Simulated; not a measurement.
# GaAs, 2 atoms: a single-point run on CPU cores

The task is the ground state of GaAs in a cell of 2 atoms at the typed geometry. How long does it take, and what comes out?

Computed with an electronic-structure code early development (run time, single point, PBE, NC, unless a step's input says otherwise).

### 1 The system as given

It takes space group F-43m (No. 216, cubic). The conventional cell has a = 5.650 Å, b = 5.650 Å, c = 5.650 Å, α = 90.00°, β = 90.00°, γ = 90.00°. Ga (site symmetry -43m) is surrounded by 4 As at 2.45 Å. Around As (site symmetry -43m) lie 4 Ga at 2.45 Å.

Coordinates:

```
CELL_PARAMETERS angstrom
0.00000 2.82500 2.82500
2.82500 0.00000 2.82500
2.82500 2.82500 0.00000
ATOMIC_POSITIONS crystal
Ga 0.00000 0.00000 0.00000
As 0.25000 0.25000 0.25000
```

### 2 The run

Input file input.yaml:

```yaml
crystal:
  lattice:
    - [0, 2.825, 2.825]
    - [2.825, 0, 2.825]
    - [2.825, 2.825, 0]
  atoms:
    - { symbol: Ga, position: [0, 0, 0] }
    - { symbol: As, position: [0.25, 0.25, 0.25] }
kpoints:
  mp_grid: { grid: [3, 3, 3] }
hamiltonian:
  xc: pbe
  pseudopotentials: { kind: nc_fr }
magnetization:
  noncollinear: true
  spin_orbit: true
scf:
  occupations: { method: fixed }
output:
  elf: true
  band_densities: [{ bands: [v2, v1] }]
```

The run is started by

```sh
$ dft run input --backend cpu --threads 16 --events-out ev
```

Output is read from the event file ev (JSON lines; wall_s counts from the launch). This is an excerpt: events on set-up of hardware, phases and memory, routine notices, empty fields, the tables of k points, levels and occupations and some bookkeeping fields are left out, and numbers are rounded. Long arrays show their count and first entries.

ev:

```text
{"event":"step_started","wall_s":0.107,"data":{"kind":"scf"}}
{"event":"scf_started","wall_s":0.119,"data":{"index":0,"role":"production"}}
{"event":"setup","wall_s":0.138,"data":{"n_atoms":2,"n_el":28.0,"n_k":4,"n_k_mesh":27,"folded_by_time_reversal":true,"n_antiunitary_ops":24,"initial_density":"atomic_superposition","n_pw_gamma":3839,"n_alloc":4,"k_batch":1,"species":[{"symbol":"Ga","nonlocal_form":{"tabulated_projectors":{"radial_projectors":[{"l":0,"count":2},{"l":1,"count":4},{"l":2,"count":4}]}}},{"symbol":"As","nonlocal_form":{"tabulated_projectors":{"radial_projectors":[{"l":0,"count":2},{"l":1,"count":4},{"l":2,"count":4}]}}}],"projector_cells":{"n_cells":4,"n_pools":1,"resident_cells":4,"residency":"resident"},"max_iter":100,"dr2_threshold_ev":1e-07,"energy_gate_ev":0.0001,"density_gate_e_per_ang3":0.0001,"memory":{"phase":"scf loop","residency_gib":1.115306,"carriers":[{"label":"plane-wave basis","size_gib":0.00418,"class":"derived"},{"label":"ion tables","size_gib":0.00477 [...]
{"event":"scf_iter","wall_s":0.420,"data":{"iter":1,"output_side_evaluated":false,"harris_foulkes_ev":-4966.335583,"e_count_term_ev":0.0,"delta":0.03869,"dr2_ev":0.532238,"dr2_mag_ev":0.0,"dr2_mag_gated":false,"dr2_mag_perp_ev":0.0,"dr2_onsite_gated":false,"dr2_pauli_tau_gated":false,"ethr_ev":0.001811,"mixer_reset":false,"beta_mag":0.3,"m_total_mub":0.0,"m_abs_mub":0.0,"xc_minority_negative_fraction":0.0,"xc_floor_fraction":0.0,"xc_torque_abs_ev":0.0,"xc_torque_net_ev":0.0,"diag":{"n_sweeps_mean":4.25,"n_hpsi":908,"n_hpsi_hi":908,"max_res_ev":0.33451,"ethr_eff_ev":0.001811,"notcnv":0,"deferred":0,"dependent":0,"truncated":0,"double_width_solves":0,"n_k_pools":1,"n_density_pools":1,"spin_down_copied":false},"msr1":{"sigma":0.3,"beta_p":1.0},"discarded_pass":{"ethr_ev":0.1,"density_residual_energy_ev":0.507135}}}
{"event":"scf_iter","wall_s":0.513,"data":{"iter":2,"output_side_evaluated":false,"harris_foulkes_ev":-4966.275477,"e_count_term_ev":0.0,"abs_delta_harris_foulkes_plus_count_term_ev":0.06011,"delta":0.02556,"dr2_ev":0.231768,"dr2_mag_ev":0.0,"dr2_mag_gated":false,"dr2_mag_perp_ev":0.0,"dr2_onsite_gated":false,"dr2_pauli_tau_gated":false,"band_drift_ev":0.239519,"ethr_ev":0.001811,"mixer_reset":false,"beta_mag":0.589401,"m_total_mub":0.0,"m_abs_mub":0.0,"xc_minority_negative_fraction":0.0,"xc_floor_fraction":0.0,"xc_torque_abs_ev":0.0,"xc_torque_net_ev":0.0,"diag":{"n_sweeps_mean":2.0,"n_hpsi":320,"n_hpsi_hi":320,"max_res_ev":0.2025,"ethr_eff_ev":0.001811,"notcnv":0,"deferred":0,"dependent":0,"truncated":0,"double_width_solves":0,"n_k_pools":1,"n_density_pools":1,"spin_down_copied":false},"realised_step":{"norm":4200.334483,"residual_ratio":0.659894 [...]
{"event":"scf_iter","wall_s":0.750,"data":{"iter":3,"output_side_evaluated":false,"harris_foulkes_ev":-4966.247277,"e_count_term_ev":0.0,"abs_delta_harris_foulkes_plus_count_term_ev":0.0282,"delta":0.003997,"dr2_ev":0.001693,"dr2_mag_ev":0.0,"dr2_mag_gated":false,"dr2_mag_perp_ev":0.0,"dr2_onsite_gated":false,"dr2_pauli_tau_gated":false,"band_drift_ev":0.284622,"ethr_ev":4.783e-06,"mixer_reset":false,"beta_mag":0.67175,"m_total_mub":0.0,"m_abs_mub":0.0,"xc_minority_negative_fraction":0.0,"xc_floor_fraction":0.0,"xc_torque_abs_ev":0.0,"xc_torque_net_ev":0.0,"diag":{"n_sweeps_mean":4.0,"n_hpsi":808,"n_hpsi_hi":808,"max_res_ev":0.009885,"ethr_eff_ev":4.783e-06,"notcnv":0,"deferred":0,"dependent":0,"truncated":0,"double_width_solves":0,"n_k_pools":1,"n_density_pools":1,"spin_down_copied":false},"realised_step":{"norm":8134.632583,"residual_ratio":0.085 [...]
{"event":"scf_iter","wall_s":0.868,"data":{"iter":4,"output_side_evaluated":false,"harris_foulkes_ev":-4966.247298,"e_count_term_ev":0.0,"abs_delta_harris_foulkes_plus_count_term_ev":2.116e-05,"delta":0.0008261,"dr2_ev":0.0001334,"dr2_mag_ev":0.0,"dr2_mag_gated":false,"dr2_mag_perp_ev":0.0,"dr2_onsite_gated":false,"dr2_pauli_tau_gated":false,"band_drift_ev":0.02437,"ethr_ev":4.783e-06,"mixer_reset":false,"beta_mag":0.717976,"m_total_mub":0.0,"m_abs_mub":0.0,"xc_minority_negative_fraction":0.0,"xc_floor_fraction":0.0,"xc_torque_abs_ev":0.0,"xc_torque_net_ev":0.0,"diag":{"n_sweeps_mean":3.0,"n_hpsi":392,"n_hpsi_hi":392,"max_res_ev":0.01001,"ethr_eff_ev":4.783e-06,"notcnv":0,"deferred":0,"dependent":0,"truncated":0,"double_width_solves":0,"n_k_pools":1,"n_density_pools":1,"spin_down_copied":false},"realised_step":{"norm":541.729363,"residual_ratio":0. [...]
{"event":"scf_iter","wall_s":0.986,"data":{"iter":5,"output_side_evaluated":false,"harris_foulkes_ev":-4966.247376,"e_count_term_ev":0.0,"abs_delta_harris_foulkes_plus_count_term_ev":7.759e-05,"delta":0.0002379,"dr2_ev":7.347e-06,"dr2_mag_ev":0.0,"dr2_mag_gated":false,"dr2_mag_perp_ev":0.0,"dr2_onsite_gated":false,"dr2_pauli_tau_gated":false,"band_drift_ev":0.01835,"ethr_ev":4.766e-07,"mixer_reset":false,"beta_mag":0.711061,"m_total_mub":0.0,"m_abs_mub":0.0,"xc_minority_negative_fraction":0.0,"xc_floor_fraction":0.0,"xc_torque_abs_ev":0.0,"xc_torque_net_ev":0.0,"diag":{"n_sweeps_mean":3.0,"n_hpsi":392,"n_hpsi_hi":392,"max_res_ev":0.003852,"ethr_eff_ev":4.766e-07,"notcnv":0,"deferred":0,"dependent":0,"truncated":0,"double_width_solves":0,"n_k_pools":1,"n_density_pools":1,"spin_down_copied":false},"realised_step":{"norm":205.04303,"residual_ratio":0. [...]
{"event":"scf_iter","wall_s":1.111,"data":{"iter":6,"output_side_evaluated":false,"harris_foulkes_ev":-4966.247374,"e_count_term_ev":0.0,"abs_delta_harris_foulkes_plus_count_term_ev":1.966e-06,"delta":3.389e-05,"dr2_ev":4.066e-07,"dr2_mag_ev":0.0,"dr2_mag_gated":false,"dr2_mag_perp_ev":0.0,"dr2_onsite_gated":false,"dr2_pauli_tau_gated":false,"band_drift_ev":0.006956,"ethr_ev":2.624e-08,"mixer_reset":false,"beta_mag":0.744795,"m_total_mub":0.0,"m_abs_mub":0.0,"xc_minority_negative_fraction":0.0,"xc_floor_fraction":0.0,"xc_torque_abs_ev":0.0,"xc_torque_net_ev":0.0,"diag":{"n_sweeps_mean":3.25,"n_hpsi":412,"n_hpsi_hi":412,"max_res_ev":0.0006739,"ethr_eff_ev":2.624e-08,"notcnv":0,"deferred":0,"dependent":0,"truncated":0,"double_width_solves":0,"n_k_pools":1,"n_density_pools":1,"spin_down_copied":false},"realised_step":{"norm":35.083851,"residual_ratio" [...]
{"event":"scf_iter","wall_s":1.509,"data":{"iter":7,"free_energy_ev":-4966.247375,"output_side_evaluated":true,"harris_foulkes_ev":-4966.247375,"e_count_term_ev":0.0,"abs_delta_harris_foulkes_plus_count_term_ev":5.959e-07,"delta":9.554e-06,"dr2_ev":2.144e-08,"dr2_mag_ev":0.0,"dr2_mag_gated":false,"dr2_mag_perp_ev":0.0,"dr2_onsite_gated":false,"dr2_pauli_tau_gated":false,"band_drift_ev":0.001051,"ethr_ev":1.452e-09,"mixer_reset":false,"m_total_mub":0.0,"m_abs_mub":0.0,"xc_minority_negative_fraction":0.0,"xc_floor_fraction":0.0,"xc_torque_abs_ev":0.0,"xc_torque_net_ev":0.0,"diag":{"n_sweeps_mean":4.0,"n_hpsi":395,"n_hpsi_hi":395,"max_res_ev":0.0001865,"ethr_eff_ev":1.452e-09,"notcnv":0,"deferred":0,"dependent":0,"truncated":0,"double_width_solves":0,"n_k_pools":1,"n_density_pools":1,"spin_down_copied":false}}}
{"event":"scf_done","wall_s":1.509,"data":{"n_iterations":7,"n_hpsi":4492,"n_hpsi_bands":865,"free_energy_ev":-4966.247375,"lagrangian_ev":-4966.247375,"components":{"e_band":-290.975133,"e_kinetic":3780.919988,"e_local":-3931.136392,"e_nonlocal":-2461.405804,"e_hartree":1562.717908,"e_xc":-1216.847981,"e_vxc":-804.792066,"e_exx":0.0,"e_hubbard":0.0,"e_vhub":0.0,"e_paw":0.0,"e_vpaw":0.0,"e_vtau":0.0,"e_constraint_dc":0.0,"e_ewald":-2700.495095,"e_disp":0.0,"e_smearing":0.0,"e_veff_alias":2.274e-11,"e_penalty":0.0},"n_electrons":28.0,"fermi_energy_ev":9.062668,"magnetization_mub":0.0,"absolute_magnetization_mub":0.0,"magnetization_vec_mub":[0.0,0.0,0.0],"site_moments_nc_mub":[[0.0,0.0,0.0],[0.0,0.0,0.0]],"missing_band_search":"by_band_table","post_processed":false,"stopped_at_budget":false,"ns_held":false,"mixing_algorithm":"MSR1","dielectric_readin [...]
{"event":"finished","wall_s":1.673,"data":{"n_pw":3839,"n_kpoints":4,"n_symmetry_ops":24,"n_electrons":28.0,"fermi_energy_ev":9.062668,"magnetization_mub":0.0,"absolute_magnetization_mub":0.0,"magnetization_vec_mub":[0.0,0.0,0.0],"site_moments_nc_mub":[[0.0,0.0,0.0],[0.0,0.0,0.0]],"missing_band_search":"by_band_table","n_iterations":7,"n_hpsi":4492,"n_hpsi_bands":865,"eigensolver":"davidson","preconditioner":"none","mixing_algorithm":"MSR1","dielectric_reading":{"verdict":"not_negative","readings":[{"re":1.104783,"abs_im":0.0,"n_memories":2},{"re":0.967124,"abs_im":0.0,"n_memories":3},{"re":1.021143,"abs_im":0.0,"n_memories":4},{"re":0.979731,"abs_im":0.0,"n_memories":5}],"read_at":"this_close"},"following":{"outcome":"not_followed","why":"no_negative_reading"},"reached_outside_group":false,"closed_by":"deck_thresholds","converged":true,"ns_held":f [...]
{"event":"step_finished","wall_s":1.690,"data":{"kind":"scf"}}
```

Wall time 1.7 s (16 threads of Arm Neoverse V2 (Grace), shared host); peak memory 0.92 GiB. 

### 3 What the events give

Residual in the first SCF:

(pass, log10 dr2): (1, -0.3), (2, -0.6), (3, -2.8), (4, -3.9), (5, -5.1), (6, -6.4), (7, -7.7)

Time by stage:

```csv
stage,seconds,share (%)
start-up,0.12,7
first SCF,1.4,82
all after it,0.18,11
```

### 4 Summary of results

| quantity | value |
| --- | --- |
| time per pass of the first SCF | 0.2 s |
| free energy | -4966.2474 eV (-2483.1237 eV/atom) |
| electrons solved for | 28 |
| SCF passes in all | 7 |
| gap on the k mesh | 0.40 eV |
| wall time | 1.7 s (16 threads of Arm Neoverse V2 (Grace), shared host) |

**Reading.** The largest share of the engine's clock (82 %) was the first SCF. The k sampling stands for a supercell only 10 Å thick at its thinnest, so the values belong to these settings.
